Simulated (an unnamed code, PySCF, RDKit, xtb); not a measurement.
# AlBSi2H5F: from the formula to a structure, part 3 of 3

Only the formula AlBSi2H5F is given. Aim: find the structure of lowest free energy at 298.15 K, then its properties.

xtb, the unnamed code and PySCF; isolated molecules. The steps go on from the part before.

**16. Electronic excitations (TD-B3LYP/def2-SVPD)**

An in-house driver calls PySCF's response routines at TD-B3LYP/def2-SVPD; it has no typed input.

What it wrote:

```text
coarse grid: 10144 points
cycle   1  E = -948.6411377323  dE =  3.011e-01  |g| = 6.547e-01  |ddm| = 3.733e+00
cycle   2  E = -948.3858421144  dE =  2.553e-01  |g| = 1.300e+00  |ddm| = 2.044e+00
cycle   3  E = -948.7385590557  dE = -3.527e-01  |g| = 8.903e-02  |ddm| = 1.341e+00
cycle   4  E = -948.7401712212  dE = -1.612e-03  |g| = 5.600e-02  |ddm| = 2.248e-01
cycle   5  E = -948.7411671337  dE = -9.959e-04  |g| = 1.783e-02  |ddm| = 1.160e-01
cycle   6  E = -948.7413123306  dE = -1.452e-04  |g| = 2.998e-03  |ddm| = 4.549e-02
cycle   7  E = -948.7413150599  dE = -2.729e-06  |g| = 1.271e-03  |ddm| = 8.153e-03
final grid: 85416 points
cycle   8  E = -948.8651384638  dE = -1.037e-05  |g| = 3.774e-03  |ddm| = 4.029e-02
cycle   9  E = -948.8651303720  dE =  8.092e-06  |g| = 6.355e-03  |ddm| = 1.700e-02
cycle  10  E = -948.8651429097  dE = -1.254e-05  |g| = 4.747e-04  |ddm| = 1.017e-02
cycle  11  E = -948.8651429785  dE = -6.876e-08  |g| = 1.707e-04  |ddm| = 1.148e-03
cycle  12  E = -948.8651429911  dE = -1.264e-08  |g| = 3.952e-05  |ddm| = 4.013e-04
cycle  13  E = -948.8651429915  dE = -3.752e-10  |g| = 1.941e-05  |ddm| = 9.652e-05
converged SCF energy = -948.8651429915

Static polarisability (au): isotropic 106.883, principal 83.625 111.823 125.201

Singlet excitations
state   eV       nm        f      main configurations
  1   3.4663    357.7   0.02239   H->L 0.90
  2   3.9918    310.6   0.01640   H->L+1 0.94
  3   4.5046    275.2   0.01221   H-1->L 0.56, H->L+2 0.39
  4   5.0011    247.9   0.02381   H-2->L 0.57, H->L+2 0.14, H->L+3 0.11
  5   5.0875    243.7   0.10523   H-2->L 0.32, H->L+2 0.31, H-1->L 0.20
  6   5.1602    240.3   0.04063   H->L+3 0.49, H-1->L+1 0.25
  7   5.3927    229.9   0.15476   H-1->L+1 0.53, H->L+3 0.32
  8   5.5628    222.9   0.02305   H->L+4 0.91

Triplet excitations (Tamm-Dancoff, eV): 2.4794 3.4457 3.7758
```

The roots found:

```
excited state  energy (eV)  strength
            1        3.466    0.0224
            2        3.992    0.0164
            3        4.505    0.0122
            4        5.001    0.0238
            5        5.088    0.1052
            6        5.160    0.0406
            7        5.393    0.1548
            8        5.563    0.0231
```

**17. NMR shieldings (GIAO PBE0/pcSseg-1)**

An in-house driver calls PySCF's response routines at GIAO PBE0/pcSseg-1; it has no typed input.

What it wrote:

```text
coarse grid: 10144 points
cycle   1  E = -948.4955267383  dE =  3.276e-01  |g| = 6.603e-01  |ddm| = 3.086e+00
cycle   2  E = -948.3181449142  dE =  1.774e-01  |g| = 1.181e+00  |ddm| = 1.789e+00
cycle   3  E = -948.5859371711  dE = -2.678e-01  |g| = 7.308e-02  |ddm| = 1.214e+00
cycle   4  E = -948.5869621347  dE = -1.025e-03  |g| = 4.268e-02  |ddm| = 1.480e-01
cycle   5  E = -948.5875074372  dE = -5.453e-04  |g| = 1.350e-02  |ddm| = 7.666e-02
cycle   6  E = -948.5875837865  dE = -7.635e-05  |g| = 3.027e-03  |ddm| = 2.874e-02
cycle   7  E = -948.5875861810  dE = -2.394e-06  |g| = 8.728e-04  |ddm| = 5.842e-03
final grid: 85416 points
cycle   8  E = -948.6197398503  dE = -1.992e-05  |g| = 3.140e-03  |ddm| = 1.684e-02
cycle   9  E = -948.6197381010  dE =  1.749e-06  |g| = 3.580e-03  |ddm| = 9.593e-03
cycle  10  E = -948.6197426268  dE = -4.526e-06  |g| = 7.261e-04  |ddm| = 6.280e-03
cycle  11  E = -948.6197427909  dE = -1.641e-07  |g| = 2.105e-04  |ddm| = 1.358e-03
cycle  12  E = -948.6197428070  dE = -1.610e-08  |g| = 3.922e-05  |ddm| = 3.716e-04
cycle  13  E = -948.6197428073  dE = -3.547e-10  |g| = 2.142e-05  |ddm| = 8.511e-05
converged SCF energy = -948.6197428073

GIAO shielding tensors (ppm)
atom      isotropic    diamagn.    paramagn.     s11        s22        s33       span
  0 Al     419.973     795.408    -375.435    388.770    408.552    462.598     73.828
  1 B       61.905     202.528    -140.623    -34.198     82.800    137.111    171.309
  2 F      344.783     470.738    -125.954    221.976    384.800    427.574    205.598
  3 Si     226.102     882.604    -656.501    -61.029    290.429    448.907    509.935
  4 Si     483.045     881.691    -398.646    417.314    488.852    542.970    125.655
  5 H       26.136      32.588      -6.453     16.215     30.487     31.704     15.489
  6 H       25.596      28.229      -2.633     21.051     25.477     30.259      9.209
  7 H       24.509      29.663      -5.154     22.269     23.440     27.819      5.550
  8 H       27.220      29.698      -2.478     23.065     25.713     32.881      9.816
  9 H       27.547      30.237      -2.690     23.893     25.389     33.359      9.466
```

Isotropic shieldings (absolute, not shifts):

| atoms | shielding (ppm) |
| --- | --- |
| Al1 | 420.0 |
| B2 | 61.9 |
| F3 | 344.8 |
| Si4 | 226.1 |
| Si5 | 483.0 |
| H6 | 26.14 |
| H7 | 25.60 |
| H8 | 24.51 |
| H9 | 27.22 |
| H10 | 27.55 |

**18. The cation at the same geometry (PBE0/def2-TZVPD)**

The input, input.yaml:

```yaml
crystal:
  periodic: [false, false, false]
  atoms:
    - symbol: Al
      position_ang: [-0.067059, -0.346735, 0.411870]
    - symbol: B
      position_ang: [-1.383664, 0.508786, 1.896234]
    - symbol: F
      position_ang: [0.014449, -1.965740, 0.029892]
    - symbol: Si
      position_ang: [0.065368, 1.725640, 1.905328]
    - symbol: Si
      position_ang: [0.951337, 1.707007, -0.263285]
    - symbol: H
      position_ang: [-1.803161, 0.130661, 0.753209]
    - symbol: H
      position_ang: [-2.079715, 0.103116, 2.788109]
    - symbol: H
      position_ang: [0.722340, 2.165782, 3.171249]
    - symbol: H
      position_ang: [0.394228, 2.768428, -1.152396]
    - symbol: H
      position_ang: [2.443453, 1.697248, -0.312797]
basis:
  gaussian:
    orbitals: def2-TZVPD
total_charge: 1
magnetization:
  spin_polarized: true
  initial_magnetization: 1
hamiltonian:
  xc: pbe0
```

Started as:

```console
$ dft run input.yaml --threads 2 --pin off --max-ram 4350MiB --events-out events.jsonl --progress --plain --runs-dir runs
```

What it wrote (excerpt; [...] marks lines left out):

```text
Warning: RAYON_NUM_THREADS=2 ignored (pool sized by the plan → 2); use --threads N
[... 2 set-up lines as earlier in the session ...]
[...]
1503 factors; their error is unknown
[...]
mean field -25808.21669063 eV, -948.4344699429 hartree, gradient 8.6e-6 eV, S^2 0.766848; 2 other end points of the search recorded, 0 dependent functions left out
reference -25808.21673431 eV, -948.4344715482 hartree; 30, 29 occupied and 221, 222 virtual orbitals, 1503 factors
Total energy: -25808.21673431 eV, -948.4344715482 hartree
```

It took 11 s on 2 threads of Intel Xeon 6975P-C (Granite Rapids), shared host; peak memory 1 GiB.

Difference from the parent: 8.41 eV.

**19. The anion at the same geometry (PBE0/def2-TZVPD)**

The input, input.yaml:

```yaml
basis:
  gaussian:
    orbitals: def2-TZVPD
crystal:
  periodic: [false, false, false]
  atoms:
    - {symbol: Al, position_ang: [-0.067059, -0.346735, 0.411870]}
    - {symbol: B, position_ang: [-1.383664, 0.508786, 1.896234]}
    - {symbol: F, position_ang: [0.014449, -1.965740, 0.029892]}
    - {symbol: Si, position_ang: [0.065368, 1.725640, 1.905328]}
    - {symbol: Si, position_ang: [0.951337, 1.707007, -0.263285]}
    - {symbol: H, position_ang: [-1.803161, 0.130661, 0.753209]}
    - {symbol: H, position_ang: [-2.079715, 0.103116, 2.788109]}
    - {symbol: H, position_ang: [0.722340, 2.165782, 3.171249]}
    - {symbol: H, position_ang: [0.394228, 2.768428, -1.152396]}
    - {symbol: H, position_ang: [2.443453, 1.697248, -0.312797]}
total_charge: -1
magnetization:
  spin_polarized: true
  initial_magnetization: 1
hamiltonian:
  xc: {name: PBE0}
scf:
  lower_state_search: "off"
```

Started as:

```console
$ dft run input.yaml --threads 2 --pin off --max-ram 4350MiB --events-out events.jsonl --progress --plain --runs-dir runs
```

What it wrote (excerpt; [...] marks lines left out):

```text
Warning: RAYON_NUM_THREADS=2 ignored (pool sized by the plan → 2); use --threads N
[... 2 set-up lines as earlier in the session ...]
[...]
1503 factors; their error is unknown
[...]
mean field -25817.31009384 eV, -948.7686463472 hartree, gradient 4.9e-6 eV, S^2 0.764907; 0 other end points of the search recorded, 0 dependent functions left out
reference -25817.31015100 eV, -948.7686484481 hartree; 31, 30 occupied and 220, 221 virtual orbitals, 1503 factors
Total energy: -25817.31015100 eV, -948.7686484481 hartree
Checks for a lower state left out: stability, starts, cluster_reference, orbital_swaps, neighbouring_geometries, increment
```

Run time: 6.9 s. Hardware: 2 threads of Intel Xeon 6975P-C (Granite Rapids), shared host; peak memory 0.9 GiB.

Parent less the species with the added electron: 0.68 eV.

**20. The triplet at the same geometry (PBE0/def2-TZVPD)**

Changes to input.yaml since step 19:

```diff
@@ -1,4 +1 @@
-basis:
-  gaussian:
-    orbitals: def2-TZVPD
 crystal:
@@ -16,9 +13,6 @@
     - {symbol: H, position_ang: [2.443453, 1.697248, -0.312797]}
-total_charge: -1
-magnetization:
-  spin_polarized: true
-  initial_magnetization: 1
-hamiltonian:
-  xc: {name: PBE0}
-scf:
-  lower_state_search: "off"
+basis:
+  gaussian: {orbitals: def2-TZVPD}
+total_charge: 0
+magnetization: {spin_polarized: true, initial_magnetization: 2}
+hamiltonian: {xc: {name: PBE0}}
```

Started as:

```console
$ dft run input.yaml --threads 2 --pin off --max-ram 4350MiB --events-out events.jsonl --progress --plain --runs-dir runs
```

What it wrote (excerpt; [...] marks lines left out):

```text
Warning: RAYON_NUM_THREADS=2 ignored (pool sized by the plan → 2); use --threads N
[... 2 set-up lines as earlier in the session ...]
[...]
1503 factors; their error is unknown
[...]
mean field -25814.30089296 eV, -948.6580602547 hartree, gradient 6.0e-5 eV, S^2 2.016908; 2 other end points of the search recorded, 0 dependent functions left out
reference -25814.30094384 eV, -948.6580621245 hartree; 31, 29 occupied and 220, 222 virtual orbitals, 1503 factors
Total energy: -25814.30094384 eV, -948.6580621245 hartree
```

Run time: 12 s. Hardware: 2 threads of Intel Xeon 6975P-C (Granite Rapids), shared host; peak memory 1 GiB.

It lies 2.33 eV above the singlet.

**21. Outcome**

The summary covers parts 1 to 3.

| quantity | value |
| --- | --- |
| lowest structure found | [F][Al]123[H][BH]1[SiH]2[SiH2]3 ‡, singlet, C1 |
| next finalist | [F][SiH]1[SiH][BH]2[H][AlH]21 ‡, singlet, 16.7 kcal/mol higher in G |
| share at equilibrium, among the finalists | 100.0 % |
| funnel | 141 starts, 126 minima at GFN2-xTB, 20 screening runs, 5 rescued, 5 relaxed, 3 ranked |
| harmonic wavenumbers, lowest and highest (PBE0-D3(BJ)/def2-SVP) | 122 and 2683 cm⁻¹ |
| rotational constants, same geometry | 0.113, 0.06468, 0.04427 cm⁻¹ |
| dipole moment (PBE0/def2-TZVPD) | 1.90 D |
| HOMO energy (PBE0/def2-TZVPD) | -6.68 eV |
| LUMO energy (PBE0/def2-TZVPD) | -2.22 eV |
| HOMO–LUMO gap (PBE0/def2-TZVPD) | 4.46 eV |
| lowest excitation (TD-B3LYP/def2-SVPD) | 3.47 eV (f = 0.022) |
| strongest of the states computed, same level | 5.39 eV (f = 0.155) |
| lowest triplet excitation, same level, Tamm-Dancoff | 2.48 eV |
| vertical ionisation energy | 8.41 eV |
| vertical electron affinity | 0.68 eV |
| vertical triplet less singlet | +2.33 eV |

What this shows: `[F][Al]123[H][BH]1[SiH]2[SiH2]3` ‡ comes out lowest. The margin of 16.7 kcal/mol over the next finalist is beyond the usual error of the last level; it says nothing of structures that weren't ranked. PBE0-D3(BJ)/def2-SVP, HF/def2-SVP and MP2/def2-SVP already put its bonding pattern lowest among the structures in one piece. 7 minima inside the window were never screened. The search is not exhaustive (a finite list of starts, one conformer a finalist), so a lower isomer can't be ruled out. Patterns outside the rules of the enumeration were met only by chance.

‡ marks the bonded skeleton alone, with all bonds drawn single: no Lewis structure was assigned that passes a check against the bond lengths.
